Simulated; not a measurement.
Write a Python script for the program through its Python package that makes energies of removing a hydrogen of C2H6BrNSi, SMILES C=N[SiH](C)Br. Settings (for the species named): r2scan0, def2-SVP basis, multiplicity 1.

Contents of `c2h6brnsi.xyz`:
```text
11

C     0.55710    1.27100    1.74590
N     0.34570    0.16170    1.17970
Si   -0.27590    0.16760   -0.46780
C     0.03290   -1.52720   -1.11180
Br   -2.37730    0.72070   -0.44710
H     0.88080    1.37960    2.76990
H     0.32770    2.29310    1.25810
H     0.56470    1.18470   -1.23740
H    -0.59280   -2.25140   -0.46940
H     1.01220   -1.84200   -1.08100
H    -0.40970   -1.61470   -2.11850
```

The script, `run_bde.py`:
```python
"""Cost of removing each kind of hydrogen from C2H6BrNSi, fragments frozen."""

import dft as az


def total_energy(molecule, charge=0, unpaired=0):
    calc = molecule.calculation().basis(gaussian="def2-SVP").functional("r2scan0")
    if charge:
        calc = calc.charge(charge)
    if unpaired:
        calc = calc.spin("collinear", total=unpaired)
    return calc.run(threads=1).report["free_energy_ev"]

def without(molecule, index):
    rest = az.Crystal.molecule()
    for i, site in enumerate(molecule.cartesian_sites):
        if i != index:
            rest = rest.atom(site.symbol, site.position_ang)
    return rest

mol = az.Crystal.molecule_from_extxyz("c2h6brnsi.xyz")

whole = total_energy(mol, 0)
hydrogen = total_energy(az.Crystal.molecule().atom("H", (0, 0, 0)), 0, 1)
print(f"E(molecule) = {whole:.5f} eV, E(H) = {hydrogen:.5f} eV")
for index in [6, 7, 10]:
    radical = total_energy(without(mol, index), 0, 1)
    print(f"H{index}: homolysis {96.485332 * (radical + hydrogen - whole):.1f} kJ/mol")
    anion = total_energy(without(mol, index), -1)
    print(f"H{index}: loss of a proton {96.485332 * (anion - whole):.1f} kJ/mol")
```

Running `python run_bde.py` prints:
```text
E(molecule) = -81569.41153 eV, E(H) = -13.58464 eV
H6: homolysis 398.9 kJ/mol
H6: loss of a proton 1751.4 kJ/mol
H7: homolysis 378.2 kJ/mol
H7: loss of a proton 1651.9 kJ/mol
H10: homolysis 465.7 kJ/mol
H10: loss of a proton 1715.2 kJ/mol
```

Caveats:
- These settings explore the input space; basis and method may be short of convergence.
- The geometry is a force-field or estimated start, not a minimum of this method, and the basis set is short of its limit. All parts are taken at fixed geometry, without zero-point energy.
- The spin-orbit lowering of heavy atoms is left out.
- Anions want diffuse functions, which this basis lacks.
- Timing: 52 s on 1 thread of Intel(R) Xeon(R) 6975P-C (Granite Rapids), on a shared host, peak memory 0.51 GiB.

(Lines on the test bed's own set-up are left out of the output.)
